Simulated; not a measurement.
# A free layer of SnS2, part 2 of 4

This session takes SnS2 and sets out to relax the free sheet, then repeat the electronic structure at other levels of theory.

DFT PBE+D3(BJ), scalar-relativistic, plane waves, PAW. The steps go on from the part before.

## Step 4: The relaxation

Contents of input.yaml:

```yaml
crystal:
  lattice:
    - [3.6642553273, 0.0, 0.0]
    - [-1.8321276636, 3.1733381994, 0.0]
    - [0.0, 0.0, 32.0]
  atoms:
    - { symbol: Sn, position: [0.0, 0.0, 0.5] }
    - { symbol: S, position: [0.3333333333, 0.6666666667, 0.5463795881] }
    - { symbol: S, position: [0.6666666667, 0.3333333333, 0.4536204119] }
  periodic: [true, true, false]
basis:
  ecutwfc: 420
kpoints:
  mp_grid: { grid: [9, 9, 1] }
hamiltonian:
  xc: pbe
  dispersion: d3bj
scf:
  occupations: { method: gaussian, width: 0.02 }
output:
  forces: true
  stress: true
  eigenvalues: true
relax:
  adjacent_minimum: "off"
  f_tol: 0.005
  max_steps: 80
  cell: { stress_2d_tol: 0.02 }
```

Run with:

```sh
$ dft run input.yaml --threads 1 --pin off --max-ram 3072MiB --backend cpu --events-out ev --progress --plain --runs-dir out
```

What it wrote:

```text
Warning: RAYON_NUM_THREADS=1 ignored (pool sized by the plan → 1); use --threads N
Engine: dft, x86_64-unknown-linux-gnu
Pseudopotentials: kind: paw
Pseudopotential: Sn, paw, valence charge 14, recommended cutoff 420 eV (normal), Sn.paw
Pseudopotential: S, paw, valence charge 6, recommended cutoff 420 eV (normal), S.paw
Functional definition: PBE
  parameter kappa = 0.804
  parameter beta = 0.06672455060314922
  exchange = pbe_x(kappa = kappa, mu = beta*pi^2/3)
  correlation = pbe_c(beta = beta)
Crystal: 3 atoms, lattice volume = 372.093 Å³
Basis set: ecut = 420 eV, 7235 PW (Γ), exchange–correlation on 50×50×432 points (8 copies of the dense FFT grid, shifted against one another)
Bands: 17, of which v1, the nominal top of the filled ones, is band 13 counted from 1 (12 counted from 0)
Symmetry: 12 space group operations
Space group: P-3m1 (ITA 164), of the structure as read, at distance tolerance 7.2e-5 Å
k-points: 12 of 81
Non-local potential: Sn, projectors of the file, l = 0: 2, l = 1: 2, l = 2: 2, l = 3: 2
Non-local potential: S, projectors of the file, l = 0: 2, l = 1: 2, l = 2: 2
PAW form: soft (Blöchl's): semilocal exchange-correlation on the pseudo side does not see the compensation charge
PAW one-centre angular grid: Sn, 590 points (default); XC on 64 Gauss nodes
PAW one-centre angular grid: S, 110 points (default); XC on 64 Gauss nodes
Initial density: superposition of atomic densities (neutral atoms: chi_scale 0, normalization atom), corrected by the library's trained network
Initial wavefunctions: pseudopotential atomic-orbital guess
Functional: x = pbe(κ = 0.804, μ = 0.2195149727645171), c = pbe(β = 0.06672455060314922)
SCF iter   1: F=—  HF=-7830.166663 eV  |F-HF|=—  |Δ(HF+E_count)|=         —  Δρ=7.50e-4  dr2=4.47e-3  ethr=1.77e-3  ⟨swp⟩=16.1  Hψ=2147  notcnv=0
preconditioner: auto → none  [insulator: Δε(μ)=1.623 eV  Ē_g=15.949 eV  σ=0.020 eV  W_gap=1.00  n_scr=16 (ndim 8)  ℏωp=9.8 eV  f_vac=0.786  D(μ)=0.00/eV (n_scr^D=0)  ε∞_Penn≈1.4]
SCF iter   2: F=—  HF=-7830.165565 eV  |F-HF|=—  |Δ(HF+E_count)|=   1.10e-3  Δρ=3.85e-4  dr2=1.22e-3  ethr=1.72e-5  ⟨swp⟩=4.3  Hψ=641  notcnv=0
SCF iter   3: F=—  HF=-7830.165826 eV  |F-HF|=—  |Δ(HF+E_count)|=   2.61e-4  Δρ=1.88e-4  dr2=2.68e-4  ethr=4.69e-6  ⟨swp⟩=2.8  Hψ=376  notcnv=0
SCF iter   4: F=—  HF=-7830.166123 eV  |F-HF|=—  |Δ(HF+E_count)|=   2.97e-4  Δρ=1.01e-4  dr2=4.17e-5  ethr=1.03e-6  ⟨swp⟩=3.2  Hψ=461  notcnv=0
SCF iter   5: F=—  HF=-7830.166447 eV  |F-HF|=—  |Δ(HF+E_count)|=   3.25e-4  Δρ=3.58e-5  dr2=5.44e-6  ethr=1.61e-7  ⟨swp⟩=3.0  Hψ=368  notcnv=0
SCF iter   6: F=—  HF=-7830.166507 eV  |F-HF|=—  |Δ(HF+E_count)|=   5.93e-5  Δρ=6.10e-6  dr2=1.37e-7  ethr=2.09e-8  ⟨swp⟩=3.3  Hψ=441  notcnv=0
SCF iter   7: F=-7830.166507 eV  HF=-7830.166507 eV  |F-HF|=3.77e-9  |Δ(HF+E_count)|=   5.63e-7  Δρ=1.39e-6  dr2=6.27e-9  ethr=3.85e-10  ⟨swp⟩=12.7  Hψ=1278  notcnv=0
SCF 1 converged in 7 iterations: F = -7830.166507 eV  dr2 = 6.27e-9
relax step   1: F+E_penalty+E_count = -7830.16650721 eV  Δ(F+E_penalty+E_count) = +0.000e0 eV  max|allowed force component| = 2.182e-5 eV/Å  Δτ_max = 0.0000 Å  P = +0.002 N/m  Ω = 372.093 Å³  fix = [c, alpha, beta]  reactions: c +0.000 N/m  (7 SCF iters, dr2 threshold 1.00e-7 eV, accepted)
Initial density: handed on by an earlier stage of this run
Initial wavefunctions: pseudopotential atomic-orbital guess (no wavefunctions were taken with the density)
iter 1 solved again at ethr=9.59e-7 eV; its pass at ethr=3.10e-3 eV (dr2=2.49e-4 eV) is discarded
SCF iter   1: F=—  HF=-7830.166392 eV  |F-HF|=—  |Δ(HF+E_count)|=         —  Δρ=2.24e-6  dr2=1.40e-8  ethr=9.59e-7  ⟨swp⟩=4.6  Hψ=2900  notcnv=0
eigensolver tolerance schedule: the retry pair's looser diagonalisation over-reported the residual by 17832.27 of it (diagonalisation noise at an unbounded share of the residual, at the tolerance the schedule requests for it); recorded, not acted on — ethr = c·dr2/N_el stays at c = 1.0e-1
preconditioner: auto → none  [insulator: Δε(μ)=1.635 eV  Ē_g=15.964 eV  σ=0.020 eV  W_gap=1.00  n_scr=16 (ndim 8)  ℏωp=9.8 eV  f_vac=0.785  D(μ)=0.00/eV (n_scr^D=0)  ε∞_Penn≈1.4]
SCF iter   2: F=—  HF=-7830.166507 eV  |F-HF|=—  |Δ(HF+E_count)|=   1.16e-4  Δρ=1.28e-6  dr2=6.32e-9  ethr=5.38e-11  ⟨swp⟩=5.9  Hψ=822  notcnv=0
SCF iter   3: F=—  HF=-7830.166507 eV  |F-HF|=—  |Δ(HF+E_count)|=  6.33e-10  Δρ=6.60e-7  dr2=9.41e-10  ethr=2.43e-11  ⟨swp⟩=2.8  Hψ=356  notcnv=0
SCF iter   4: F=—  HF=-7830.166507 eV  |F-HF|=—  |Δ(HF+E_count)|=  9.05e-10  Δρ=3.47e-7  dr2=4.00e-10  ethr=3.62e-12  ⟨swp⟩=3.1  Hψ=412  notcnv=0
SCF iter   5: F=—  HF=-7830.166507 eV  |F-HF|=—  |Δ(HF+E_count)|=  4.20e-10  Δρ=1.09e-7  dr2=5.96e-11  ethr=1.54e-12  ⟨swp⟩=3.3  Hψ=422  notcnv=0
SCF iter   6: F=—  HF=-7830.166507 eV  |F-HF|=—  |Δ(HF+E_count)|=  2.27e-11  Δρ=3.57e-8  dr2=5.23e-12  ethr=1.00e-12  ⟨swp⟩=1.5  Hψ=228  notcnv=0
SCF iter   7: F=-7830.166507 eV  HF=-7830.166507 eV  |F-HF|=2.64e-11  |Δ(HF+E_count)|=  6.37e-12  Δρ=1.07e-8  dr2=2.08e-13  ethr=1.00e-12  ⟨swp⟩=10.2  Hψ=1374  notcnv=0
SCF 2 converged in 7 iterations: F = -7830.166507 eV  dr2 = 2.08e-13
relax step   2: F+E_penalty+E_count = -7830.16650721 eV  Δ(F+E_penalty+E_count) = -2.990e-9 eV  max|allowed force component| = 1.127e-5 eV/Å  Δτ_max = 0.0000 Å  P = +0.002 N/m  Ω = 372.093 Å³  fix = [c, alpha, beta]  reactions: c +0.000 N/m  stress off target by 1.86e-3 N/m on what of the cell is left free  SCF on the basis re-selected at this cell (its energy is not comparable with the rows above)  (7 SCF iters)
basis re-selected at this cell: Δ(F+E_penalty+E_count) = -2.990e-9 eV, ΔP = -0.000 N/m vs the last step (what re-selecting the basis moved, of the pressure what is left beyond the Pulay correction that the steps carried, after the strain that the cell walked since its last selection, with what the two solves' SCF thresholds leave and, on support functions, any second-order correction that the steps lacked; it is no measure of the basis error at this ecutwfc). This SCF's stress stands 1.86e-3 N/m from its target on what of the cell is left free (relax.cell.stress_2d_tol is 2.00e-2 N/m) and its largest allowed force component is 1.13e-5 eV/Å (relax.f_tol is 5.00e-3 eV/Å): within both
SCF converged after 7 iterations
Free energy (F): -7830.166507 eV
Harris-Foulkes:  -7830.166507 eV  (|F-HF|=2.64e-11)
Internal energy: -7830.166507 eV  (E = F + TS)
E sigma→0 (E₀):  -7830.166507 eV
Fermi energy:    -5.951078 eV
--- Per-component energies (eV) ---
  E_band       = -458.826951
  E_kinetic    = 399.952945
  E_local      = -36343.303607  (includes V_loc(G=0)·N_el)
  E_nonlocal   = 26.945383
  E_hartree    = 18050.431825
  E_xc         = -574.364229
  E_vxc        = -268.265295  (∫ρ·V_xc dr)
  E_paw        = -5343.283237  (= ΣΔE_a)
  E_vpaw       = -375.020028  (= ΣTr[D̂ρ^β])
  E_aug_tail   = 0.000003  (compensation charges beyond the density's cutoff)
  E_ewald      = 15954.150211
  E_disp       = -0.695802  (pairwise vdW)
  E_smearing   = -0.000000  (= −TS)
  E_closure    = 0.000000  (closes the sum)
  Σ components = -7830.166507   (vs F -7830.166507, Δ=0.00e0)
--- Forces (eV/Å), atoms counted from 1 ---
  atom   1  Sn    -0.00000000     0.00000000     0.00000000
  atom   2  S      0.00000000     0.00000000    -0.00001127
  atom   3  S     -0.00000000    -0.00000000     0.00001127
  max |Σ_I F_I| component: 3.70e-17 eV/Å
--- 2D stress c σ (N/m, compression-positive) ---
        0.001864       0.000000       0.000000
        0.000000       0.001864       0.000000
        0.000000       0.000000       0.000000
  P = ½ c Tr σ = 0.0019 N/m
--- Band table (eV; the first three rows and the last of 12) ---
  k-point 0: bands = ["-27.5406", "-27.5406", "-27.4977", "-27.4735", "-27.4735", "-20.1804", "-18.4454", "-11.6762", "-7.6301", "-7.2317", "-7.2317", "-6.8545", "-6.8545", "-4.3315", "-2.9034", "-1.3009", "-1.3009"]
  k-point 1: bands = ["-27.5474", "-27.5333", "-27.4925", "-27.4785", "-27.4733", "-20.0454", "-18.3474", "-11.7109", "-8.1460", "-7.5892", "-7.5645", "-7.3590", "-6.7688", "-3.9010", "-2.3062", "-1.4461", "-1.0104"]
  k-point 2: bands = ["-27.5677", "-27.5177", "-27.4924", "-27.4749", "-27.4699", "-19.6544", "-18.0957", "-11.9737", "-9.4920", "-8.2784", "-8.1689", "-7.4205", "-6.8068", "-4.0093", "-1.9002", "-0.6811", "-0.4532"]
  k-point 11: bands = ["-27.5593", "-27.5593", "-27.4754", "-27.4754", "-27.4488", "-17.8494", "-17.8494", "-13.6381", "-10.2993", "-10.2993", "-9.8921", "-7.4173", "-7.4173", "-4.1060", "-0.6442", "-0.6442", "0.7803"]
--- Relaxed structure (1 steps of the walk, 1 accepted, 1 SCFs on fresh bases) ---
  F+E_penalty+E_count = -7830.16650721 eV   max|allowed force component| = 1.127e-5 eV/Å   (the final SCF, on the basis selected at the relaxed cell)
  cell:  # Å, volume = 372.0935 Å³
    - [3.6642553273033123, -2.886748035117946e-11, 0.0]
    - [-1.8321276636266561, 3.173338199411565, 0.0]
    - [0.0, 0.0, 32.0]
  atoms:
    - { symbol: Sn, position: [0.0, 0.0, 0.5] }
    - { symbol: S, position: [0.33333333333333337, 0.6666666666666667, 0.5463795881] }
    - { symbol: S, position: [0.6666666666666669, 0.3333333333333333, 0.4536204119] }
```

It took 11 s on 1 thread of an x86-64 CPU, shared host; peak memory 0.57 GiB.

Step by step:

```
step  E - E(step 1) (eV/cell)  largest force component (eV/Å)
   1                   0.0000                          0.0000
   2                   0.0000                          0.0000
```

Step 1 is the start. Step 2 repeats the geometry before it on a plane-wave basis chosen anew for that cell, so its energy need not be comparable with the rows above.

Read from this run: gap on the mesh 1.64 eV; ionisation potential 6.77 eV; electron affinity 5.13 eV.

[end of part 2 of 4]
